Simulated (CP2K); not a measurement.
# C2H8B2O (SMILES BCCBO): PM6

What is the vertical singlet–triplet gap of C2H8B2O at PM6? 

The calculation is run with CP2K 2026.2.

1 further run of the same task is left out (it didn't finish).

## (1) Starting point

C2H8B2O: 13 atoms, total charge 0, spin state singlet. SMILES: `BCCBO`. Geometry: a rough force-field guess. This is one conformer, not always the lowest.

Bond lengths: B1–C2 1.566 Å, C2–C3 1.502 Å, C3–B4 1.621 Å, B4–O5 1.448 Å, B1–H6 1.149 Å, B1–H7 1.225 Å, C2–H8 1.136 Å, C2–H9 1.082 Å, C3–H10 1.147 Å, C3–H11 1.136 Å, B4–H12 1.182 Å, O5–H13 0.950 Å. Some angles: B1–C2–C3 109.5°, C2–C3–B4 114.4°, C3–B4–O5 120.5°, B1–C2–H8 109.6°, B1–C2–H9 107.2°, C3–C2–H8 108.4°, C3–C2–H9 109.8°, C2–B1–H6 126.4°, C2–B1–H7 117.7°, C2–C3–H10 111.1°.

## (2) Energy and forces at PM6

Contents of molecule.xyz:

```xyz
13

B     -1.354600     1.141000     1.284000
C     -0.857500     0.369600     0.015100
C      0.414200    -0.360800     0.339100
B      1.059500    -1.170100    -0.908400
O      1.355000    -0.490600    -2.152300
H     -0.824300     1.192400     2.301500
H     -2.375500     1.810500     1.178900
H     -0.644200     1.108800    -0.820500
H     -1.630100    -0.339000    -0.251900
H      1.232500     0.366100     0.681700
H      0.265000    -1.076100     1.208600
H      1.116500    -2.347300    -0.823500
H      2.263700    -0.239400    -2.037500
```

Contents of calc.inp:

```
&GLOBAL
 PROJECT_NAME calc
 RUN_TYPE ENERGY_FORCE
 PRINT_LEVEL MEDIUM
&END GLOBAL

&FORCE_EVAL
 METHOD QUICKSTEP
 &DFT
  CHARGE 0
  MULTIPLICITY 1
  &QS
   METHOD PM6
   EPS_DEFAULT 1.0E-10
   &SE
    &COULOMB
     CUTOFF [angstrom] 50
     RC_RANGE [angstrom] 0
    &END COULOMB
    &EXCHANGE
     CUTOFF [angstrom] 50
     RC_RANGE [angstrom] 0
    &END EXCHANGE
   &END SE
  &END QS
  &POISSON
   PERIODIC NONE
   POISSON_SOLVER ANALYTIC
  &END POISSON
  &SCF
   SCF_GUESS ATOMIC
   EPS_SCF 1.0E-06
   MAX_SCF 150
   ADDED_MOS 4
   &DIAGONALIZATION
    ALGORITHM STANDARD
   &END DIAGONALIZATION
   &MIXING
    METHOD DIRECT_P_MIXING
    ALPHA 0.4
   &END MIXING
  &END SCF
  &PRINT
   &MOMENTS
    PERIODIC F
    REFERENCE COM
    MAX_MOMENT 1
   &END MOMENTS
   &MO ON
    ENERGIES T
    OCCUPATION_NUMBERS T
    NDIGITS 6
    &EACH
     QS_SCF 0
    &END EACH
    ADD_LAST NUMERIC
   &END MO
   &HIRSHFELD OFF
   &END HIRSHFELD
  &END PRINT
 &END DFT
 &SUBSYS
  &CELL
   ABC [angstrom] 14.6 14.2 14.5
   PERIODIC NONE
  &END CELL
  &TOPOLOGY
   COORD_FILE_NAME molecule.xyz
   COORD_FILE_FORMAT XYZ
   &CENTER_COORDINATES
   &END CENTER_COORDINATES
  &END TOPOLOGY
 &END SUBSYS
 &PRINT
  &FORCES ON
  &END FORCES
 &END PRINT
&END FORCE_EVAL
```

Started as:

```bash
$ OMP_NUM_THREADS=1 cp2k.psmp calc.inp > calc.out
```

Log:

```text
CP2K| version string:                                       CP2K version 2026.2
[...]
 GLOBAL| Method name                                                        CP2K
[...]
 GLOBAL| Run type                                                   ENERGY_FORCE
[...]
                             - Atoms:                                         13
[...]
                             - Spherical basis functions:                     28
[...]
 Number of electrons:                                                         28
[...]
     1 P_Mix/Diag. 0.40E+00    0.0     0.71082929       -20.2335085628 -2.02E+01
[...]
    18 DIIS/Diag.  0.15E-06    0.0     0.00000041       -27.7703755579 -3.77E-12
  *** SCF run converged in    18 steps ***
  Core-core repulsion energy [eV]:                           1873.65837521196181
  Core Hamiltonian energy [eV]:                             -1208.14533988577182
  Two-electron integral energy [eV]:                        -2842.36676894334778
  Electronic energy [eV]:                                   -2629.32872435744594
  Total energy [eV]:                                         -755.67034914548412
  Atomic reference energy [eV]:                               753.82698285113622
  Heat of formation [kcal/mol]:                               -42.50903997050237
[...]
 SE_DIPOLE| Moment [Debye]         -1.59906348       0.21133474      -1.20461582
 SE_DIPOLE| Derivative [a.u.]       0.00000000       0.00000000       0.00000000
 ENERGY| Total FORCE_EVAL ( QS ) energy [hartree]            -27.770375557853924
 FORCES| Atomic forces [hartree/bohr]
 FORCES|   Atom     x               y               z               |f|
 FORCES|      1 -3.25040175E-02  2.22023895E-02 -2.14938613E-02   4.48491173E-02
 FORCES|      2  1.95745741E-02  8.88959195E-03  2.75984960E-03   2.16749987E-02
 FORCES|      3  3.31521819E-02 -5.45461368E-03  5.36994536E-03   3.40243484E-02
 FORCES|      4 -3.11398774E-02  1.27298580E-02  3.06080732E-03   3.37803166E-02
 FORCES|      5  2.02274557E-03 -1.59983352E-02  3.52592545E-02   3.87718101E-02
 FORCES|      6  1.27959654E-02 -4.67539059E-03  1.52530815E-02   2.04512225E-02
 FORCES|      7  1.54877130E-02 -1.29018033E-02 -1.25117223E-04   2.01579125E-02
 FORCES|      8 -1.02526142E-02 -8.68371898E-03  8.19519795E-03   1.57379905E-02
 FORCES|      9 -1.06754569E-02 -2.07645801E-03 -8.92427962E-03   1.40683981E-02
 FORCES|     10 -1.41555507E-02 -1.20630313E-02 -5.01689550E-03   1.92630626E-02
 FORCES|     11  3.18359592E-03  8.78569985E-03 -1.46991207E-02   1.74180353E-02
 FORCES|     12  6.45013649E-03 -2.24178594E-04 -5.78286201E-03   8.66579539E-03
 FORCES|     13  6.06060437E-03  9.46999034E-03 -1.38559999E-02   1.78437769E-02
[...]
```

It took 0.29 s on 1 thread of Arm Neoverse V1, shared host.

## (3) The triplet, same level

molecule.xyz is that of step 2.

Contents of gas.inp:

```
&FORCE_EVAL
  METHOD QS
  &DFT
    MULTIPLICITY 3
    UNRESTRICTED_KOHN_SHAM T
    &QS
      METHOD PM6
      EPS_DEFAULT 1.0E-10
      &SE
        &COULOMB
          CUTOFF [angstrom] 50
          RC_RANGE [angstrom] 0
        &END COULOMB
        &EXCHANGE
          CUTOFF [angstrom] 50
          RC_RANGE [angstrom] 0
        &END EXCHANGE
      &END SE
    &END QS
    &POISSON
      PERIODIC NONE
      POISSON_SOLVER ANALYTIC
    &END POISSON
    &SCF
      SCF_GUESS ATOMIC
      EPS_SCF 1.0E-06
      MAX_SCF 80
      ADDED_MOS 4
      &DIAGONALIZATION
        ALGORITHM STANDARD
      &END DIAGONALIZATION
      &MIXING
        METHOD DIRECT_P_MIXING
        ALPHA 0.4
      &END MIXING
    &END SCF
    &PRINT
      &MOMENTS
        PERIODIC F
        REFERENCE COM
        MAX_MOMENT 1
      &END MOMENTS
      &MO ON
        ENERGIES T
        OCCUPATION_NUMBERS T
        NDIGITS 6
        &EACH
          QS_SCF 0
        &END EACH
        ADD_LAST NUMERIC
      &END MO
      &HIRSHFELD OFF
      &END HIRSHFELD
    &END PRINT
  &END DFT
  &SUBSYS
    &CELL
      ABC 14.6 14.2 14.5
      PERIODIC NONE
    &END CELL
    &TOPOLOGY
      COORD_FILE_NAME molecule.xyz
      COORD_FILE_FORMAT XYZ
      &CENTER_COORDINATES
      &END CENTER_COORDINATES
    &END TOPOLOGY
  &END SUBSYS
  &PRINT
    &FORCES ON
    &END FORCES
  &END PRINT
&END FORCE_EVAL

&GLOBAL
  PROJECT gas
  RUN_TYPE ENERGY_FORCE
  PRINT_LEVEL MEDIUM
&END GLOBAL
```

Started as:

```bash
$ OMP_NUM_THREADS=1 cp2k.psmp gas.inp > gas.out
```

Log:

```text
CP2K| version string:                                       CP2K version 2026.2
[...]
 GLOBAL| Method name                                                        CP2K
[...]
 GLOBAL| Run type                                                   ENERGY_FORCE
[...]
                             - Atoms:                                         13
[...]
                             - Spherical basis functions:                     28
[...]
 Number of electrons:                                                         15
[...]
     1 P_Mix/Diag. 0.40E+00    0.0     0.58081927       -20.2335085628 -2.02E+01
[...]
    39 DIIS/Diag.  0.16E-06    0.0     0.00000074       -27.6485169229  1.41E-12
  *** SCF run converged in    39 steps ***
  Core-core repulsion energy [eV]:                           1873.65837521196181
  Core Hamiltonian energy [eV]:                             -1186.62189949306821
  Two-electron integral energy [eV]:                        -2878.78176554372521
  Electronic energy [eV]:                                   -2626.01278226493059
  Total energy [eV]:                                         -752.35440705296890
  Atomic reference energy [eV]:                               753.82698285113622
  Heat of formation [kcal/mol]:                                33.95840732025177
[...]
 SE_DIPOLE| Moment [Debye]         -0.05098758      -1.01369959      -1.02135878
 SE_DIPOLE| Derivative [a.u.]       0.00000000       0.00000000       0.00000000
 ENERGY| Total FORCE_EVAL ( QS ) energy [hartree]            -27.648516922880489
 FORCES| Atomic forces [hartree/bohr]
 FORCES|   Atom     x               y               z               |f|
 FORCES|      1 -3.10528741E-02  2.22218005E-02 -1.78240842E-02   4.21400924E-02
 FORCES|      2  2.46202404E-02  3.24581772E-03 -3.56775915E-03   2.50882537E-02
 FORCES|      3 -4.90153798E-03  8.22721603E-03  3.49405674E-02   3.62292065E-02
 FORCES|      4  3.50276077E-02  3.65702464E-02 -3.30402253E-02   6.04646402E-02
 FORCES|      5 -3.59926344E-02 -2.94297435E-02  3.78038025E-02   5.99225084E-02
 FORCES|      6  1.31750804E-02 -5.01271178E-03  1.51388504E-02   2.06856185E-02
 FORCES|      7  1.57720551E-02 -1.34565432E-02 -1.42430208E-03   2.07813598E-02
 FORCES|      8 -1.10312808E-02 -8.33756684E-03  7.94750869E-03   1.59488894E-02
 FORCES|      9 -1.19134510E-02 -2.32747634E-03 -9.34167911E-03   1.53171286E-02
 FORCES|     10 -5.93467092E-03 -1.54595282E-02 -1.36698099E-02   2.14727975E-02
 FORCES|     11  4.41889979E-03  3.65045706E-03 -1.60153412E-02   1.70101048E-02
 FORCES|     12 -1.24115770E-02 -7.61226029E-03 -8.13719199E-05   1.45602325E-02
 FORCES|     13  2.02241428E-02  7.72029240E-03 -8.66156110E-04   2.16649277E-02
[...]
```

Wall time 0.37 s (1 thread of Arm Neoverse V1, shared host).

## (4) Summary of results

Level: PM6.

```
                                          quantity           value
                             singlet: total energy    -27.77038 Eh
                            singlet: dipole moment          2.01 D
                              singlet: HOMO energy        -9.56 eV
                              singlet: LUMO energy         0.12 eV
                            singlet: HOMO–LUMO gap         9.68 eV
singlet: heat of formation at this unrelaxed shape  -42.5 kcal/mol
                 singlet: largest force on an atom      2.306 eV/Å
                             triplet: total energy    -27.64852 Eh
                            triplet: dipole moment          1.44 D
       triplet: HOMO energy (highest over α and β)        -6.42 eV
        triplet: LUMO energy (lowest over α and β)        -3.11 eV
triplet: heat of formation at this unrelaxed shape   34.0 kcal/mol
                 triplet: largest force on an atom      3.109 eV/Å
  vertical energy of the triplet above the singlet        3.316 eV
```

What this shows: At this shape the triplet lies 3.32 eV (76 kcal/mol) above the singlet. The largest force (singlet) is 2.31 eV/Å: the shape isn't a stationary point for this species at this level.
